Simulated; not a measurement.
# Pb3Se: which structure is lowest, part 2 of 3

Aim: relax 2 candidate structures of Pb3Se by the same steps and rank them by energy.

DFT PBE, scalar-relativistic, plane waves, PAW.

**6. A first look at the start (candidate B)**

Contents of input.yaml:

```yaml
crystal:
  lattice:
    - [3.5438889459, 2.0460652368, 5.9639534047]
    - [-3.5438889459, 2.0460652368, 5.9639534047]
    - [0.0, -4.0921304737, 5.9639534047]
  atoms:
    - { symbol: Pb, position: [0.1775, 0.3225, 0.75] }
    - { symbol: Pb, position: [0.75, 0.1775, 0.3225] }
    - { symbol: Pb, position: [0.3225, 0.75, 0.1775] }
    - { symbol: Pb, position: [0.8225, 0.6775, 0.25] }
    - { symbol: Pb, position: [0.25, 0.8225, 0.6775] }
    - { symbol: Pb, position: [0.6775, 0.25, 0.8225] }
    - { symbol: Se, position: [0.5, 0.5, 0.5] }
    - { symbol: Se, position: [0.0, 0.0, 0.0] }
basis:
  ecutwfc: 420
kpoints:
  mp_grid: { grid: [3, 3, 3] }
hamiltonian:
  xc: pbe
scf:
  occupations: { method: gaussian, width: 0.1 }
  lower_state_search: "off"
output:
  forces: true
  stress: true
  eigenvalues: true
```

Launch:

```bash
> dft run input.yaml --threads 1 --pin off --max-ram 2560MiB --backend cpu --events-out ev --progress --plain --runs-dir out
```

Standard output (excerpt; [...] marks lines left out):

```text
[...]
SCF converged after 7 iterations
Free energy (F): -82369.065780 eV
[...]
E sigma→0 (E₀):  -82369.044232 eV
Entropy (-TS):   -0.043095 eV (-5.387 meV/atom)
Fermi energy:    9.227903 eV
[...]
--- Forces (eV/Å), atoms counted from 1 ---
  atom   1  Pb    -1.51038404     0.00000000    -0.00000000
  atom   2  Pb     0.75519202    -1.30803095    -0.00000000
  atom   3  Pb     0.75519202     1.30803095     0.00000000
[...]
  atom   5  Pb    -0.75519202     1.30803095     0.00000000
  atom   6  Pb    -0.75519202    -1.30803095    -0.00000000
  atom   7  Se     0.00000000     0.00000000     0.00000000
  atom   8  Se     0.00000000     0.00000000     0.00000000
[...]
--- Stress (GPa, compression-positive) ---
       18.081865       0.000000       0.000000
       -0.000000      18.081865      -0.000000
       -0.000000      -0.000000      18.776255
  P = ⅓ Tr σ = 18.3133 GPa (183.133 kbar)
--- Band table (eV; the first three rows and the last of 6) ---
[...]
```

Wall time 8.4 s (1 thread of Arm Neoverse V2, shared host); peak memory 0.51 GiB.

The probe gives pressure 18.3 GPa, largest force 1.51 eV/Å, gap on this mesh none (metal). With stress or forces this large, a rough relaxation on a coarse mesh goes ahead of the careful one.

**7. Rough relaxation on the coarse mesh (candidate B)**

input.yaml: that of step 6 with these lines changed.

```diff
@@ -27 +27,6 @@
   eigenvalues: true
+relax:
+  adjacent_minimum: "off"
+  f_tol: 0.04
+  max_steps: 70
+  cell: { stress_tol: 0.4 }
```

Launch:

```bash
> dft run input.yaml --threads 1 --pin off --max-ram 2560MiB --backend cpu --events-out ev --progress --plain --runs-dir out
```

Standard output:

```text
Warning: RAYON_NUM_THREADS=1 ignored (pool sized by the plan → 1); use --threads N
[... 9 set-up lines as earlier in the session ...]
Crystal: 8 atoms, lattice volume = 259.469 Å³
Basis set: ecut = 420 eV, 5023 PW (Γ), exchange–correlation on 100×100×100 points (8 copies of the dense FFT grid, shifted against one another)
Bands: 70, of which v1, the nominal top of the filled ones, is band 58 counted from 1 (57 counted from 0)
Symmetry: 12 space group operations
Space group: R-3c (ITA 167), of the structure as read, at distance tolerance 6.4e-5 Å
k-points: 6 of 27
[... 8 set-up lines as earlier in the session ...]
SCF iter   1: F=—  HF=-82369.062581 eV  |F-HF|=—  |Δ(HF+E_count)|=         —  Δρ=2.39e-3  dr2=1.12e-2  ethr=1.77e-3  ⟨swp⟩=10.2  Hψ=2128  notcnv=0
preconditioner: auto → LDOS  [metal: Δε(μ)=0.063 eV  Ē_g=15.568 eV  σ=0.100 eV  W_gap=0.34  n_scr=58 (ndim 8)  ℏωp=22.6 eV  f_vac=0.072  D(μ)=8.77/eV (n_scr^D=58)  β→1.0]
SCF iter   2: F=—  HF=-82369.065726 eV  |F-HF|=—  |Δ(HF+E_count)|=   3.15e-3  Δρ=7.56e-4  dr2=1.61e-3  ethr=9.64e-6  ⟨swp⟩=2.0  Hψ=822  notcnv=0  defer=1
SCF iter   3: F=—  HF=-82369.066041 eV  |F-HF|=—  |Δ(HF+E_count)|=   3.14e-4  Δρ=4.24e-4  dr2=5.09e-4  ethr=1.39e-6  ⟨swp⟩=2.0  Hψ=753  notcnv=0  defer=1
SCF iter   4: F=—  HF=-82369.065875 eV  |F-HF|=—  |Δ(HF+E_count)|=   1.65e-4  Δρ=8.96e-5  dr2=2.99e-5  ethr=4.38e-7  ⟨swp⟩=2.0  Hψ=693  notcnv=0  defer=1
SCF iter   5: F=—  HF=-82369.065780 eV  |F-HF|=—  |Δ(HF+E_count)|=   9.52e-5  Δρ=2.85e-5  dr2=2.50e-6  ethr=2.58e-8  ⟨swp⟩=2.3  Hψ=745  notcnv=0  defer=1
SCF iter   6: F=—  HF=-82369.065780 eV  |F-HF|=—  |Δ(HF+E_count)|=   3.31e-7  Δρ=8.19e-6  dr2=1.79e-7  ethr=2.16e-9  ⟨swp⟩=2.0  Hψ=753  notcnv=0  defer=1
SCF iter   7: F=-82369.065780 eV  HF=-82369.065780 eV  |F-HF|=7.20e-9  |Δ(HF+E_count)|=   2.66e-8  Δρ=1.91e-6  dr2=1.25e-8  ethr=8.62e-11  ⟨swp⟩=11.8  Hψ=2132  notcnv=0
SCF 1 converged in 7 iterations: F = -82369.065780 eV  dr2 = 1.25e-8
relax step   1: F+E_penalty+E_count = -82369.06577971 eV  Δ(F+E_penalty+E_count) = +0.000e0 eV  max|allowed force component| = 1.510e0 eV/Å  Δτ_max = 0.0000 Å  P = +18.313 GPa  Ω = 259.469 Å³  (7 SCF iters, dr2 threshold 1.00e-7 eV, accepted)
Crystal: 8 atoms, lattice volume = 297.737 Å³
Basis set: ecut = 420 eV, 5853 PW (Γ), exchange–correlation on 100×100×100 points (8 copies of the dense FFT grid, shifted against one another)
[... 2 set-up lines as earlier in the session ...]
iter 1 solved again at ethr=2.26e-5 eV; its pass at ethr=3.10e-3 eV (dr2=2.63e-2 eV) is discarded
SCF iter   1: F=—  HF=-82372.705065 eV  |F-HF|=—  |Δ(HF+E_count)|=         —  Δρ=2.82e-3  dr2=2.70e-2  ethr=2.26e-5  ⟨swp⟩=1.3  Hψ=2992  notcnv=0
preconditioner: auto → LDOS  [insulator: Δε(μ)=0.114 eV  Ē_g=15.097 eV  σ=0.100 eV  W_gap=0.51  n_scr=58 (ndim 8)  ℏωp=21.1 eV  f_vac=0.085  D(μ)=9.83/eV (n_scr^D=64)  ε∞_Penn≈3.0  β→1.0]
SCF iter   2: F=—  HF=-82372.704778 eV  |F-HF|=—  |Δ(HF+E_count)|=   2.87e-4  Δρ=8.34e-4  dr2=1.93e-3  ethr=2.26e-5  ⟨swp⟩=2.0  Hψ=768  notcnv=0
SCF iter   3: F=—  HF=-82372.705413 eV  |F-HF|=—  |Δ(HF+E_count)|=   6.35e-4  Δρ=4.69e-4  dr2=8.46e-4  ethr=1.66e-6  ⟨swp⟩=2.0  Hψ=768  notcnv=0
SCF iter   4: F=—  HF=-82372.704852 eV  |F-HF|=—  |Δ(HF+E_count)|=   5.61e-4  Δρ=1.01e-4  dr2=3.19e-5  ethr=7.30e-7  ⟨swp⟩=2.0  Hψ=768  notcnv=0
SCF iter   5: F=—  HF=-82372.704772 eV  |F-HF|=—  |Δ(HF+E_count)|=   8.01e-5  Δρ=3.08e-5  dr2=3.63e-6  ethr=2.75e-8  ⟨swp⟩=2.0  Hψ=776  notcnv=0
SCF iter   6: F=-82372.704774 eV  HF=-82372.704774 eV  |F-HF|=2.10e-7  |Δ(HF+E_count)|=   2.12e-6  Δρ=1.21e-5  dr2=5.01e-7  ethr=6.90e-10  ⟨swp⟩=8.3  Hψ=2299  notcnv=0
SCF 2 converged in 6 iterations: F = -82372.704774 eV  dr2 = 5.01e-7
relax step   2: F+E_penalty+E_count = -82372.70477377 eV  Δ(F+E_penalty+E_count) = -3.639e0 eV  max|allowed force component| = 9.180e-1 eV/Å  Δτ_max = 0.1044 Å  P = +6.976 GPa  Ω = 297.737 Å³  energy of the carried Pulay correction = -4.347e-3 eV  (6 SCF iters, dr2 threshold 8.00e-7 eV, accepted)
Crystal: 8 atoms, lattice volume = 314.386 Å³
Basis set: ecut = 420 eV, 6117 PW (Γ), exchange–correlation on 100×100×100 points (8 copies of the dense FFT grid, shifted against one another)
iter 1 solved again at ethr=2.14e-5 eV; its pass at ethr=3.10e-3 eV (dr2=2.49e-2 eV) is discarded
SCF iter   1: F=—  HF=-82374.190770 eV  |F-HF|=—  |Δ(HF+E_count)|=         —  Δρ=2.61e-3  dr2=2.33e-2  ethr=2.14e-5  ⟨swp⟩=2.3  Hψ=2607  notcnv=0
preconditioner: auto → LDOS  [metal: Δε(μ)=0.080 eV  Ē_g=14.879 eV  σ=0.100 eV  W_gap=0.41  n_scr=58 (ndim 8)  ℏωp=20.5 eV  f_vac=0.059  D(μ)=7.50/eV (n_scr^D=58)  β→1.0]
SCF iter   2: F=—  HF=-82374.190561 eV  |F-HF|=—  |Δ(HF+E_count)|=   2.08e-4  Δρ=6.60e-4  dr2=2.00e-3  ethr=2.01e-5  ⟨swp⟩=2.0  Hψ=768  notcnv=0
SCF iter   3: F=—  HF=-82374.190668 eV  |F-HF|=—  |Δ(HF+E_count)|=   1.07e-4  Δρ=4.51e-4  dr2=8.84e-4  ethr=1.72e-6  ⟨swp⟩=2.0  Hψ=768  notcnv=0
SCF iter   4: F=—  HF=-82374.190442 eV  |F-HF|=—  |Δ(HF+E_count)|=   2.26e-4  Δρ=8.46e-5  dr2=3.44e-5  ethr=7.62e-7  ⟨swp⟩=2.0  Hψ=768  notcnv=0
SCF iter   5: F=—  HF=-82374.190374 eV  |F-HF|=—  |Δ(HF+E_count)|=   6.87e-5  Δρ=2.31e-5  dr2=2.10e-6  ethr=2.97e-8  ⟨swp⟩=2.0  Hψ=699  notcnv=0
SCF iter   6: F=-82374.190374 eV  HF=-82374.190375 eV  |F-HF|=2.22e-7  |Δ(HF+E_count)|=   9.75e-7  Δρ=9.51e-6  dr2=3.46e-7  ethr=6.90e-10  ⟨swp⟩=9.0  Hψ=2314  notcnv=0
SCF 3 converged in 6 iterations: F = -82374.190374 eV  dr2 = 3.46e-7
relax step   3: F+E_penalty+E_count = -82374.19037447 eV  Δ(F+E_penalty+E_count) = -1.486e0 eV  max|allowed force component| = 6.942e-1 eV/Å  Δτ_max = 0.1946 Å  P = +2.133 GPa  Ω = 314.386 Å³  energy of the carried Pulay correction = -5.959e-3 eV  (6 SCF iters, dr2 threshold 8.00e-7 eV, accepted)
[... 11 lines left out ...]
relax step   4: F+E_penalty+E_count = -82374.95918349 eV  Δ(F+E_penalty+E_count) = -7.688e-1 eV  max|allowed force component| = 4.889e-1 eV/Å  Δτ_max = 0.1953 Å  P = -0.313 GPa  Ω = 317.428 Å³  energy of the carried Pulay correction = -6.238e-3 eV  (6 SCF iters, dr2 threshold 8.00e-7 eV, accepted)
[... 11 lines left out ...]
relax step   5: F+E_penalty+E_count = -82375.57435222 eV  Δ(F+E_penalty+E_count) = -6.152e-1 eV  max|allowed force component| = 4.142e-1 eV/Å  Δτ_max = 0.1952 Å  P = -1.501 GPa  Ω = 309.427 Å³  energy of the carried Pulay correction = -5.494e-3 eV  (6 SCF iters, dr2 threshold 8.00e-7 eV, accepted)
[... 11 lines left out ...]
relax step   6: F+E_penalty+E_count = -82376.28940908 eV  Δ(F+E_penalty+E_count) = -7.151e-1 eV  max|allowed force component| = 3.649e-1 eV/Å  Δτ_max = 0.1954 Å  P = -1.955 GPa  Ω = 294.197 Å³  energy of the carried Pulay correction = -3.985e-3 eV  (6 SCF iters, dr2 threshold 8.00e-7 eV, accepted)
[... 12 lines left out ...]
relax step   7: F+E_penalty+E_count = -82376.74862034 eV  Δ(F+E_penalty+E_count) = -4.592e-1 eV  max|allowed force component| = 4.299e-3 eV/Å  Δτ_max = 0.1930 Å  P = -1.382 GPa  Ω = 274.911 Å³  energy of the carried Pulay correction = -1.875e-3 eV  (7 SCF iters, dr2 threshold 8.00e-7 eV, accepted)
[... 12 lines left out ...]
relax step   8: F+E_penalty+E_count = -82376.82628598 eV  Δ(F+E_penalty+E_count) = -7.767e-2 eV  max|allowed force component| = 1.894e-1 eV/Å  Δτ_max = 0.0557 Å  P = +0.053 GPa  Ω = 260.561 Å³  energy of the carried Pulay correction = -1.387e-4 eV  (7 SCF iters, dr2 threshold 8.00e-7 eV, accepted)
[... 10 lines left out ...]
relax step   9: F+E_penalty+E_count = -82376.90142025 eV  Δ(F+E_penalty+E_count) = -7.513e-2 eV  max|allowed force component| = 2.398e-2 eV/Å  Δτ_max = 0.0155 Å  P = +0.001 GPa  Ω = 257.471 Å³  energy of the carried Pulay correction = +2.563e-4 eV  (6 SCF iters, dr2 threshold 8.00e-7 eV, accepted)
Basis set: ecut = 420 eV, 5023 PW (Γ), exchange–correlation on 96×96×96 points (8 copies of the dense FFT grid, shifted against one another)
[... 1 set-up line as earlier in the session ...]
iter 1 solved again at ethr=3.44e-8 eV; its pass at ethr=3.10e-3 eV (dr2=3.99e-5 eV) is discarded
SCF iter   1: F=—  HF=-82376.897580 eV  |F-HF|=—  |Δ(HF+E_count)|=         —  Δρ=3.78e-4  dr2=9.81e-6  ethr=3.44e-8  ⟨swp⟩=3.5  Hψ=3085  notcnv=0
preconditioner: auto → Kerker (q_TF=auto, 2.389 Å⁻¹)  [metal: Δε(μ)=0.027 eV  Ē_g=15.127 eV  σ=0.100 eV  W_gap=0.15  n_scr=58 (ndim 8)  ℏωp=22.7 eV  f_vac=0.000  D(μ)=8.12/eV (n_scr^D=58)]
SCF iter   2: F=—  HF=-82376.900512 eV  |F-HF|=—  |Δ(HF+E_count)|=   2.93e-3  Δρ=1.92e-4  dr2=2.64e-6  ethr=8.45e-9  ⟨swp⟩=2.0  Hψ=515  notcnv=0
SCF iter   3: F=—  HF=-82376.901553 eV  |F-HF|=—  |Δ(HF+E_count)|=   1.04e-3  Δρ=3.95e-6  dr2=5.57e-8  ethr=2.28e-9  ⟨swp⟩=2.0  Hψ=515  notcnv=0
SCF iter   4: F=—  HF=-82376.901553 eV  |F-HF|=—  |Δ(HF+E_count)|=   7.25e-8  Δρ=1.97e-6  dr2=1.92e-8  ethr=4.41e-12  ⟨swp⟩=7.3  Hψ=1904  notcnv=0
SCF iter   5: F=—  HF=-82376.901553 eV  |F-HF|=—  |Δ(HF+E_count)|=   5.81e-9  Δρ=1.12e-6  dr2=7.10e-9  ethr=1.65e-11  ⟨swp⟩=2.0  Hψ=763  notcnv=0
SCF iter   6: F=-82376.901553 eV  HF=-82376.901553 eV  |F-HF|=8.73e-11  |Δ(HF+E_count)|=   3.01e-9  Δρ=3.71e-7  dr2=5.83e-10  ethr=4.41e-12  ⟨swp⟩=4.0  Hψ=1225  notcnv=0
SCF 10 converged in 6 iterations: F = -82376.901553 eV  dr2 = 5.83e-10
relax step  10: F+E_penalty+E_count = -82376.90155291 eV  Δ(F+E_penalty+E_count) = -1.327e-4 eV  max|allowed force component| = 2.403e-2 eV/Å  Δτ_max = 0.0000 Å  P = -0.007 GPa  Ω = 257.471 Å³  stress off target by 8.86e-3 GPa  SCF on the basis re-selected at this cell (its energy is not comparable with the rows above)  (6 SCF iters)
basis re-selected at this cell: Δ(F+E_penalty+E_count) = -1.327e-4 eV, ΔP = -0.008 GPa vs the last step (what re-selecting the basis moved, of the pressure what is left beyond the Pulay correction that the steps carried, after the strain that the cell walked since its last selection, with what the two solves' SCF thresholds leave and, on support functions, any second-order correction that the steps lacked; it is no measure of the basis error at this ecutwfc). The dense FFT grid was sized anew with the basis: this SCF ran on 48×48×48 points, the steps before it on 50×50×50, so part of this shift can come from that change (see relax.cell in the input reference). This SCF's stress stands 8.86e-3 GPa from its target on what of the cell is left free (relax.cell.stress_tol is 4.00e-1 GPa) and its largest allowed force component is 2.40e-2 eV/Å (relax.f_tol is 4.00e-2 eV/Å): within both
SCF converged after 6 iterations
Free energy (F): -82376.901553 eV
Harris-Foulkes:  -82376.901553 eV  (|F-HF|=8.73e-11)
Internal energy: -82376.860937 eV  (E = F + TS)
E sigma→0 (E₀):  -82376.881245 eV
Entropy (-TS):   -0.040615 eV (-5.077 meV/atom)
Fermi energy:    8.904530 eV
--- Per-component energies (eV) ---
  E_band       = -1131.556341
  E_kinetic    = 1963.593465
  E_local      = -11899.902378  (includes V_loc(G=0)·N_el)
  E_nonlocal   = 907.438967
  E_hartree    = 5226.838866
  E_xc         = -1530.009920
  E_vxc        = -986.970841  (∫ρ·V_xc dr)
  E_paw        = -66255.254966  (= ΣΔE_a)
  E_vpaw       = -1569.393646  (= ΣTr[D̂ρ^β])
  E_aug_tail   = -0.000878  (compensation charges beyond the density's cutoff)
  E_ewald      = -10789.564094
  E_smearing   = -0.040615  (= −TS)
  E_closure    = 0.000000  (closes the sum)
  Σ components = -82376.901553   (vs F -82376.901553, Δ=0.00e0)
--- Forces (eV/Å), atoms counted from 1 ---
  atom   1  Pb     0.02402814    -0.00000000    -0.00000000
  atom   2  Pb    -0.01201407     0.02080898     0.00000000
  atom   3  Pb    -0.01201407    -0.02080898    -0.00000000
  atom   4  Pb    -0.02402814     0.00000000     0.00000000
  atom   5  Pb     0.01201407    -0.02080898    -0.00000000
  atom   6  Pb     0.01201407     0.02080898     0.00000000
  atom   7  Se     0.00000000     0.00000000     0.00000000
  atom   8  Se    -0.00000000    -0.00000000     0.00000000
  max |Σ_I F_I| component: 4.34e-17 eV/Å
--- Stress (GPa, compression-positive) ---
       -0.008861      -0.000000      -0.000000
       -0.000000      -0.008861      -0.000000
       -0.000000      -0.000000      -0.003320
  P = ⅓ Tr σ = -0.0070 GPa (-0.070 kbar)
--- Band table (eV; the first three rows and the last of 6) ---
  k-point 0: bands = ["-39.0089", "-39.0089", "-39.0089", "-39.0089", "-38.9551", "-38.9551", "-38.9551", "-38.9551", "-38.9366", "-38.9366", "-8.1144", "-8.1038", "-8.1038", "-8.0935", "-8.0896", "-8.0896", "-8.0706", "-8.0666", "-8.0619", "-8.0618", "-8.0618", "-8.0524", "-8.0185", "-8.0185", "-7.9958", "-7.9958", "-7.9923", "-7.9923", "-7.9408", "-7.9357", "-7.9357", "-7.9276", "-7.9276", "-7.9033", "-7.8906", "-7.8906", "-7.8759", "-7.8467", "-7.8020", "-7.8020", "-4.5068", "-3.8886", "-0.3782", "0.8708", "0.8708", "1.1535", "1.1535", "1.2375", "4.5510", "4.5510", "5.1166", "5.9124", "6.3601", "6.8721", "6.8721", "7.4289", "7.4289", "9.3422", "9.8742", "10.6933", "10.6933", "10.9527", "10.9527", "11.7722", "11.9330", "12.3393", "12.3393", "13.8020", "13.8020", "14.3800"]
  k-point 1: bands = ["-39.0089", "-39.0089", "-39.0089", "-39.0089", "-38.9551", "-38.9551", "-38.9551", "-38.9551", "-38.9366", "-38.9366", "-8.1254", "-8.1228", "-8.1079", "-8.1000", "-8.0897", "-8.0848", "-8.0732", "-8.0719", "-8.0531", "-8.0511", "-8.0475", "-8.0318", "-8.0069", "-7.9999", "-7.9911", "-7.9811", "-7.9727", "-7.9631", "-7.9578", "-7.9559", "-7.9411", "-7.9350", "-7.9208", "-7.9137", "-7.9116", "-7.8840", "-7.8789", "-7.8598", "-7.8182", "-7.8074", "-4.3321", "-4.0176", "-0.5186", "-0.0785", "0.8658", "1.1550", "1.5690", "1.6652", "4.7463", "5.2165", "5.5369", "5.9710", "6.1335", "6.5583", "7.2085", "7.6882", "8.0581", "8.4673", "9.4141", "9.7800", "10.5515", "11.1014", "11.2837", "11.6926", "11.8810", "12.1186", "12.2857", "12.9299", "13.2882", "13.9567"]
  k-point 2: bands = ["-39.0089", "-39.0089", "-39.0089", "-39.0089", "-38.9551", "-38.9551", "-38.9551", "-38.9551", "-38.9366", "-38.9366", "-8.1310", "-8.1152", "-8.1087", "-8.0923", "-8.0879", "-8.0785", "-8.0741", "-8.0628", "-8.0579", "-8.0386", "-8.0244", "-8.0189", "-8.0100", "-8.0018", "-7.9892", "-7.9881", "-7.9802", "-7.9615", "-7.9528", "-7.9486", "-7.9394", "-7.9364", "-7.9306", "-7.9158", "-7.9079", "-7.8899", "-7.8792", "-7.8644", "-7.8569", "-7.8148", "-4.3080", "-4.0000", "-0.6776", "0.2377", "0.4299", "1.0782", "1.2660", "1.9706", "4.8891", "5.6587", "5.8800", "5.9888", "6.2409", "6.2544", "7.4594", "7.8985", "8.4767", "8.7714", "8.9238", "9.6732", "9.7136", "10.7243", "10.9980", "11.6909", "12.0926", "12.3691", "12.4429", "12.8259", "12.8878", "13.6980"]
  k-point 5: bands = ["-39.0089", "-39.0089", "-39.0089", "-39.0089", "-38.9551", "-38.9551", "-38.9551", "-38.9551", "-38.9366", "-38.9366", "-8.1221", "-8.1202", "-8.0978", "-8.0899", "-8.0806", "-8.0763", "-8.0731", "-8.0663", "-8.0539", "-8.0360", "-8.0345", "-8.0160", "-8.0042", "-7.9935", "-7.9793", "-7.9741", "-7.9674", "-7.9614", "-7.9490", "-7.9445", "-7.9375", "-7.9349", "-7.9304", "-7.9244", "-7.9198", "-7.8916", "-7.8906", "-7.8713", "-7.8650", "-7.8518", "-4.1437", "-4.1404", "-0.5304", "-0.1974", "0.3612", "1.1301", "1.5264", "1.7672", "5.0514", "5.4235", "5.4820", "6.3223", "6.3812", "6.8396", "8.0191", "8.4607", "8.5026", "9.0047", "9.0979", "9.4944", "9.7763", "10.4494", "10.7777", "11.0059", "11.4999", "11.7323", "12.0636", "12.3597", "12.6359", "13.3726"]
--- Relaxed structure (9 steps of the walk, 9 accepted, 1 SCFs on fresh bases) ---
  F+E_penalty+E_count = -82376.90155291 eV   max|allowed force component| = 2.403e-2 eV/Å   (the final SCF, on the basis selected at the relaxed cell)
  cell:  # Å, volume = 257.4709 Å³
    - [3.6913436515584324, 2.1311982508834335, 5.4546714722238265]
    - [-3.6913436515584324, 2.1311982508834335, 5.4546714722238265]
    - [-8.524399148046311e-35, -4.2623965018125975, 5.454671472205959]
  atoms:
    - { symbol: Pb, position: [0.019731906392026266, 0.4802680936079735, 0.7499999999999999] }
    - { symbol: Pb, position: [0.75, 0.019731906392026266, 0.48026809360797357] }
    - { symbol: Pb, position: [0.4802680936079736, 0.75, 0.01973190639202632] }
    - { symbol: Pb, position: [0.9802680936079736, 0.5197319063920263, 0.25000000000000006] }
    - { symbol: Pb, position: [0.24999999999999978, 0.9802680936079735, 0.5197319063920263] }
    - { symbol: Pb, position: [0.5197319063920263, 0.24999999999999994, 0.9802680936079736] }
    - { symbol: Se, position: [0.4999999999999999, 0.4999999999999999, 0.49999999999999994] }
    - { symbol: Se, position: [3.400200542532607e-18, -1.2806157845318961e-18, -2.1195847580089223e-18] }
```

Wall time 83 s (1 thread of Arm Neoverse V2, shared host); peak memory 0.53 GiB.

Relaxation path:

```csv
step,E - E(step 1) (eV/cell),largest force component (eV/Å),pressure (GPa),volume (Å³)
1,0.0000,1.5104,18.31,259.47
2,-3.6390,0.9180,6.98,297.74
3,-5.1246,0.6942,2.13,314.39
4,-5.8934,0.4889,-0.31,317.43
5,-6.5086,0.4142,-1.50,309.43
6,-7.2236,0.3649,-1.96,294.20
7,-7.6828,0.0043,-1.38,274.91
8,-7.7605,0.1894,0.05,260.56
9,-7.8356,0.0240,0.00,257.47
10,-7.8358,0.0240,-0.01,257.47
```

Step 1 is the start. Step 10 repeats the geometry before it on a plane-wave basis chosen anew for that cell, so its energy need not be comparable with the rows above.

Lengths and angles in the start's conventional setting:

|  | before | after | change |
| --- | --- | --- | --- |
| a (Å) | 7.088 | 7.383 | +4.2 % |
| b (Å) | 7.088 | 7.383 | +4.2 % |
| c (Å) | 17.892 | 16.364 | -8.5 % |
| volume (Å³/atom) | 32.43 | 32.18 | -0.8 % |
| shortest distance (Å) | 2.583 | 3.048 | +18.0 % |
| space group (0.01 Å) | R-3c | R-3c | same |

Forces and stress were held to the start's 12 operations: a distortion of lower symmetry was not tested.

(Continued in part 3 of 3.)
